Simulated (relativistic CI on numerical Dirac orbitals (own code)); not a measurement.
# Mc LXXIII (Mc⁷²⁺): levels and lines, part 2 of 2

Aim: the low levels of Mc⁷²⁺, their labels and the strongest lines; further runs change one setting each.

Calculated with an in-house relativistic CI code, version 4; Dirac-Coulomb-Breit CI, KLI orbitals optimised for each configuration.

## (3) Slater integrals scaled by 0.9

Settings of the run:

```ini
atom Mc  Z=115  charge=72  electrons=43
nucleus A=290  rms_radius_fm=6.1036
hamiltonian dirac-coulomb  breit=on  qed=on  c_scale=1
orbitals kli  potential=per-configuration
slater_scale 0.9
correlation none
mixing on
configurations
  [Kr] 4d7
  [Kr] 4d6 4f
  [Ar] 3d10 4s2 4p5 4d8
  [Ar] 3d10 4s2 4p5 4d7 4f
  [Ar] 3d10 4s 4p6 4d8
  [Ar] 3d10 4s 4p6 4d7 4f
  [Kr] 4d6 5s
  [Kr] 4d5 4f 5s
  [Kr] 4d6 5p
  [Ar] 3d10 4s2 4p5 4d7 5s
  [Kr] 4d6 5f
  [Kr] 4d5 5s 5p
  [Kr] 4d6 6s
  [Ar] 3d10 4p6 4d8 4f
  [Ar] 3d10 4s 4p6 4d7 5s
  [Ar] 3d10 4p6 4d9
  [Ar] 3d10 4p5 4d10
  [Ar] 3d10 4p5 4d9 4f
  [Kr] 4d5 5s2
  [Kr] 4d4 4f 5s2
  [Ar] 3d10 4s2 4p5 4d5 4f 5s2
  [Ar] 3d10 4s 4p6 4d5 4f 5s2
  [Ar] 3d10 4p6 4d8 5s
  [Ar] 3d10 4p5 4d9 5s
  [Ar] 3d10 4p5 4d8 4f 5s
  [Ar] 3d10 4p6 4d7 5s2
  [Ar] 3d10 4p6 4d6 4f 5s2
  [Ar] 3d10 4p5 4d8 5s2
  [Ar] 3d10 4p5 4d7 4f 5s2
end
```

Result record:

```text
status: converged
levels [i, E_cm, J2, conf, term, w_term, w_jj]:
  - [0, 0, 9, "4s2 4p6 4d7", "4F", 0.5069, 0.9955]
  - [1, 73458.131, 3, "4s2 4p6 4d7", "2P", 0.4851, 0.9958]
  - [2, 124108.84, 5, "4s2 4p6 4d7", "2D", 0.5324, 0.9948]
  - [3, 1399673.4, 7, "4s2 4p6 4d7", "4F", 0.7968, 0.9961]
  - [4, 1432502.6, 9, "4s2 4p6 4d7", "4F", 0.4179, 0.9956]
  - [5, 1457255.9, 3, "4s2 4p6 4d7", "4P", 0.3822, 0.9967]
  - [6, 1469288.7, 5, "4s2 4p6 4d7", "4P", 0.5465, 0.9951]
  - [7, 1475005.3, 1, "4s2 4p6 4d7", "2P", 0.5202, 0.9969]
  - [8, 1478772.8, 11, "4s2 4p6 4d7", "2H", 0.9966, 0.9966]
  - [9, 1524834.9, 7, "4s2 4p6 4d7", "2F", 0.6448, 0.9956]
  - [10, 1539872.4, 5, "4s2 4p6 4d7", "2F", 0.5342, 0.9954]
  - [11, 1653363.7, 3, "4s2 4p6 4d7", "2D", 0.8837, 0.9962]
  - [12, 2837813, 5, "4s2 4p6 4d7", "4F", 0.7116, 0.9964]
  - [13, 2862800.3, 3, "4s2 4p6 4d7", "4P", 0.3718, 0.9966]
  - [14, 2886903.2, 9, "4s2 4p6 4d7", "2H", 0.5406, 0.9969]
  - [15, 2895369.8, 1, "4s2 4p6 4d7", "4P", 0.5205, 0.9973]
  - "... 384 more rows left out ..."
n_levels_all: 10512
total_energy [Ha]: -46215.157761
configurations [conf, odd, states, E_av_cm, breit_Ha, qed_Ha, corr_Ha]:
  - ["4s2 4p6 4d7", 0, 120, 1.79494e+06, 85.42, 62.53, "-"]
  - ["4s2 4p6 4d6 4f", 1, 2940, 5.8254e+06, 85.27, 62.52, "-"]
  - ["4s2 4p5 4d8", 1, 270, 8.39418e+06, 85.18, 62.45, "-"]
  - ["4s2 4p5 4d7 4f", 0, 10080, 1.2389e+07, 85.04, 62.44, "-"]
  - ["4s 4p6 4d8", 0, 90, 1.60211e+07, 85.18, 62.22, "-"]
  - ["4s 4p6 4d7 4f", 1, 3360, 2.00158e+07, 85.04, 62.21, "-"]
  - ["4s2 4p6 4d6 5s", 0, 420, 1.33737e+07, 85.4, 62.66, "-"]
  - ["4s2 4p6 4d5 4f 5s", 1, 7056, 1.73955e+07, 85.26, 62.65, "-"]
  - ["4s2 4p6 4d6 5p", 1, 1260, 1.67594e+07, 85.4, 62.56, "-"]
  - ["4s2 4p5 4d7 5s", 1, 1440, 1.99523e+07, 85.16, 62.59, "-"]
  - ["4s2 4p6 4d6 5f", 1, 2940, 2.16269e+07, 85.24, 62.53, "-"]
  - ["4s2 4p6 4d5 5s 5p", 1, 3024, 2.84099e+07, 85.39, 62.7, "-"]
  - ["4s2 4p6 4d6 6s", 0, 420, 2.52317e+07, 85.3, 62.6, "-"]
  - ["4p6 4d8 4f", 1, 630, 3.42821e+07, 84.8, 61.9, "-"]
  - "... 15 more rows left out ..."
ionisation_energy [eV]: 5547.85
```

Wall time 15 s (1 thread of Arm Neoverse V1, shared host).

How the levels moved (eV, from the main run's lowest level):

```tsv
level	main run	shift
4d7 [4d5/2^3] J=3/2	10.08	-0.97
4d7 [4d5/2^3] J=5/2	17.05	-1.66
4d7 4F7/2	173.31	+0.23
4d7 [4d3/2^3 4d5/2^4] J=9/2	177.89	-0.29
4d7 [4d3/2^3 4d5/2^4] J=3/2	181.23	-0.55
4d7 [4d3/2^3 4d5/2^4] J=5/2	182.86	-0.69
4d7 [4d3/2^3 4d5/2^4] J=1/2	183.68	-0.80
4d7 2H11/2	184.28	-0.94
4d7 [4d3/2^3 4d5/2^4] J=7/2 (ii)	190.56	-1.50
4d7 [4d3/2^3 4d5/2^4] J=5/2 (ii)	192.67	-1.75
4d7 2D3/2	208.30	-3.31
4d7 [4d3/2^2 4d5/2^5] J=5/2	351.95	-0.11
```

## (4) One common potential

Changes to the settings of step 3:

```diff
@@ -3,4 +3,4 @@
 hamiltonian dirac-coulomb  breit=on  qed=on  c_scale=1
-orbitals kli  potential=per-configuration
-slater_scale 0.9
+orbitals kli  potential=mean
+slater_scale 1
 correlation none
```

Result record:

```text
status: converged
levels [i, E_cm, J2, conf, term, w_term, w_jj]:
  - [0, 0, 9, "4s2 4p6 4d7", "4F", 0.5095, 0.9945]
  - [1, 81260.712, 3, "4s2 4p6 4d7", "2P", 0.4854, 0.9949]
  - [2, 137510.32, 5, "4s2 4p6 4d7", "2D", 0.5306, 0.9936]
  - [3, 1397868.6, 7, "4s2 4p6 4d7", "4F", 0.7988, 0.9953]
  - [4, 1434827.6, 9, "4s2 4p6 4d7", "4F", 0.4153, 0.9946]
  - [5, 1461729.2, 3, "4s2 4p6 4d7", "4P", 0.3812, 0.996]
  - [6, 1474903.4, 5, "4s2 4p6 4d7", "4P", 0.5487, 0.994]
  - [7, 1481497.5, 1, "4s2 4p6 4d7", "2P", 0.5187, 0.9962]
  - [8, 1486370, 11, "4s2 4p6 4d7", "2H", 0.9959, 0.9959]
  - [9, 1536974.6, 7, "4s2 4p6 4d7", "2F", 0.6402, 0.9946]
  - [10, 1553980.4, 5, "4s2 4p6 4d7", "2F", 0.5366, 0.9943]
  - [11, 1680017.4, 3, "4s2 4p6 4d7", "2D", 0.8838, 0.9954]
  - [12, 2838726.9, 5, "4s2 4p6 4d7", "4F", 0.708, 0.9956]
  - [13, 2866097.5, 3, "4s2 4p6 4d7", "4P", 0.3717, 0.9958]
  - [14, 2893573.4, 9, "4s2 4p6 4d7", "2H", 0.5417, 0.9963]
  - [15, 2902380.4, 1, "4s2 4p6 4d7", "4P", 0.519, 0.9967]
  - "... 384 more rows left out ..."
n_levels_all: 10512
total_energy [Ha]: -46215.209847
configurations [conf, odd, states, E_av_cm, breit_Ha, qed_Ha, corr_Ha]:
  - ["4s2 4p6 4d7", 0, 120, 1.80875e+06, 85.42, 62.53, "-"]
  - ["4s2 4p6 4d6 4f", 1, 2940, 5.83588e+06, 85.27, 62.52, "-"]
  - ["4s2 4p5 4d8", 1, 270, 8.40439e+06, 85.18, 62.45, "-"]
  - ["4s2 4p5 4d7 4f", 0, 10080, 1.23958e+07, 85.02, 62.44, "-"]
  - ["4s 4p6 4d8", 0, 90, 1.60299e+07, 85.17, 62.22, "-"]
  - ["4s 4p6 4d7 4f", 1, 3360, 2.0021e+07, 85.01, 62.2, "-"]
  - ["4s2 4p6 4d6 5s", 0, 420, 1.33783e+07, 85.36, 62.66, "-"]
  - ["4s2 4p6 4d5 4f 5s", 1, 7056, 1.73959e+07, 85.21, 62.64, "-"]
  - ["4s2 4p6 4d6 5p", 1, 1260, 1.67644e+07, 85.36, 62.56, "-"]
  - ["4s2 4p5 4d7 5s", 1, 1440, 1.99538e+07, 85.11, 62.58, "-"]
  - ["4s2 4p6 4d6 5f", 1, 2940, 2.16302e+07, 85.19, 62.52, "-"]
  - ["4s2 4p6 4d5 5s 5p", 1, 3024, 2.84124e+07, 85.3, 62.68, "-"]
  - ["4s2 4p6 4d6 6s", 0, 420, 2.5236e+07, 85.24, 62.59, "-"]
  - ["4p6 4d8 4f", 1, 630, 3.42826e+07, 84.77, 61.89, "-"]
  - "... 15 more rows left out ..."
```

It took 14 s on 1 thread of Arm Neoverse V1, shared host.

Shifts of the excitation energies against the main run, counted from its lowest level (eV):

```tsv
level	main run	shift
4d7 [4d5/2^3] J=3/2	10.08	-0.00
4d7 [4d5/2^3] J=5/2	17.05	-0.00
4d7 4F7/2	173.31	+0.00
4d7 [4d3/2^3 4d5/2^4] J=9/2	177.89	+0.00
4d7 [4d3/2^3 4d5/2^4] J=3/2	181.23	+0.00
4d7 [4d3/2^3 4d5/2^4] J=5/2	182.86	+0.00
4d7 [4d3/2^3 4d5/2^4] J=1/2	183.68	+0.00
4d7 2H11/2	184.28	+0.00
4d7 [4d3/2^3 4d5/2^4] J=7/2 (ii)	190.56	+0.00
4d7 [4d3/2^3 4d5/2^4] J=5/2 (ii)	192.67	+0.00
4d7 2D3/2	208.30	-0.00
4d7 [4d3/2^2 4d5/2^5] J=5/2	351.95	+0.01
```

## (5) Non-relativistic limit (c × 1000)

Changes to the settings of step 4:

```diff
@@ -2,4 +2,4 @@
 nucleus A=290  rms_radius_fm=6.1036
-hamiltonian dirac-coulomb  breit=on  qed=on  c_scale=1
-orbitals kli  potential=mean
+hamiltonian dirac-coulomb  breit=off  qed=off  c_scale=1000
+orbitals kli  potential=per-configuration
 slater_scale 1
```

Result record:

```text
status: converged
levels [i, E_cm, J2, conf, term, w_term, w_jj]:
  - [0, 0, 9, "4s2 4p6 4d7", "4F", 0.9922, 0.4762]
  - [1, 0.7997488, 7, "4s2 4p6 4d7", "4F", 0.9922, 0.7937]
  - [2, 1.4217611, 5, "4s2 4p6 4d7", "4F", 0.9922, 0.7355]
  - [3, 1.8660592, 3, "4s2 4p6 4d7", "4F", 0.9922, 0.3572]
  - [4, 83783.157, 5, "4s2 4p6 4d7", "4P", 0.9924, 0.6113]
  - [5, 83783.601, 3, "4s2 4p6 4d7", "4P", 0.9924, 0.3917]
  - [6, 83783.867, 1, "4s2 4p6 4d7", "4P", 0.9924, 0.5293]
  - [7, 89755.274, 9, "4s2 4p6 4d7", "2G", 0.9919, 0.4285]
  - [8, 89755.994, 7, "4s2 4p6 4d7", "2G", 0.9919, 0.496]
  - [9, 114637.02, 3, "4s2 4p6 4d7", "2P", 0.9906, 0.4755]
  - [10, 114637.55, 1, "4s2 4p6 4d7", "2P", 0.9906, 0.5283]
  - [11, 114680.47, 11, "4s2 4p6 4d7", "2H", 0.9918, 0.9918]
  - "... 388 more rows left out ..."
n_levels_all: 10512
total_energy [Ha]: -39047.350705
configurations [conf, odd, states, E_av_cm, breit_Ha, qed_Ha, corr_Ha]:
  - ["4s2 4p6 4d7", 0, 120, 160706, 0, 0, "-"]
  - ["4s2 4p6 4d6 4f", 1, 2940, 3.29559e+06, 0, 0, "-"]
  - ["4s2 4p5 4d8", 1, 270, 2.81829e+06, 0, 0, "-"]
  - ["4s2 4p5 4d7 4f", 0, 10080, 5.92501e+06, 0, 0, "-"]
  - ["4s 4p6 4d8", 0, 90, 4.33138e+06, 0, 0, "-"]
  - ["4s 4p6 4d7 4f", 1, 3360, 7.4463e+06, 0, 0, "-"]
  - ["4s2 4p6 4d6 5s", 0, 420, 1.59913e+07, 0, 0, "-"]
  - ["4s2 4p6 4d5 4f 5s", 1, 7056, 1.91073e+07, 0, 0, "-"]
  - ["4s2 4p6 4d6 5p", 1, 1260, 1.67151e+07, 0, 0, "-"]
  - ["4s2 4p5 4d7 5s", 1, 1440, 1.86124e+07, 0, 0, "-"]
  - ["4s2 4p6 4d6 5f", 1, 2940, 1.94373e+07, 0, 0, "-"]
  - ["4s2 4p6 4d5 5s 5p", 1, 3024, 3.26506e+07, 0, 0, "-"]
  - ["4s2 4p6 4d6 6s", 0, 420, 2.56377e+07, 0, 0, "-"]
  - ["4p6 4d8 4f", 1, 630, 1.16555e+07, 0, 0, "-"]
  - "... 15 more rows left out ..."
```

Run time: 13 s. Hardware: 1 thread of Arm Neoverse V1, shared host.

How the levels moved (eV, from the main run's lowest level): (levels that can't be paired are left out)

```tsv
level	main run	shift
4d7 4F7/2	173.31	-173.31
4d7 [4d3/2^3 4d5/2^4] J=3/2	181.23	-170.84
4d7 [4d3/2^3 4d5/2^4] J=5/2	182.86	-172.47
4d7 2H11/2	184.28	-170.07
```

## (6) The runs side by side

The summary covers parts 1 to 2.

| run | time | mean size of shift, levels followed (cm⁻¹) | lowest level | ionisation energy (eV) |
| --- | --- | --- | --- | --- |
| main run | 15 s | 0 | 4d7 [4d5/2^3] J=9/2 | 5548.0 |
| Slater integrals scaled by 0.9 | 15 s | 8603 | 4d7 [4d5/2^3] J=9/2 | 5547.8 |
| one common potential | 14 s | 20.0 | 4d7 [4d5/2^3] J=9/2 | - |
| non-relativistic limit (c × 1000) | 13 s | 1384635 | 4d7 4F9/2 | - |

## (7) Summary of results

| quantity | value |
| --- | --- |
| lowest level | 4d7 [4d5/2^3] J=9/2 |
| first excitation | 4d7 [4d5/2^3] J=3/2, 81274 cm⁻¹ |
| lowest level of the other parity | 4d6 4f [4d5/2^2 4f5/2] J=9/2°, 388.26 eV |
| levels in the model | 10512 |
| fastest E1 line (by rate) to the lowest level among the lowest 400 of 10512 levels | 2.004 nm, from 4d6 4f [4d3/2^3 4d5/2^3 4f5/2] J=11/2° (vii) |
| ionisation energy | 5548.0 eV |

4d7 [4d5/2^3] J=9/2 comes out lowest; its LS label holds 51 % and its jj label 99 %; over the low levels the means are 59 and 100 %, so jj coupling describes them better. Of the changes tried, the run «non-relativistic limit (c × 1000)» moves the low levels most, by 1384635 cm⁻¹ on average. The first configuration was taken from a lighter ion with as many electrons. Lifetimes count radiative decay inside the model alone.
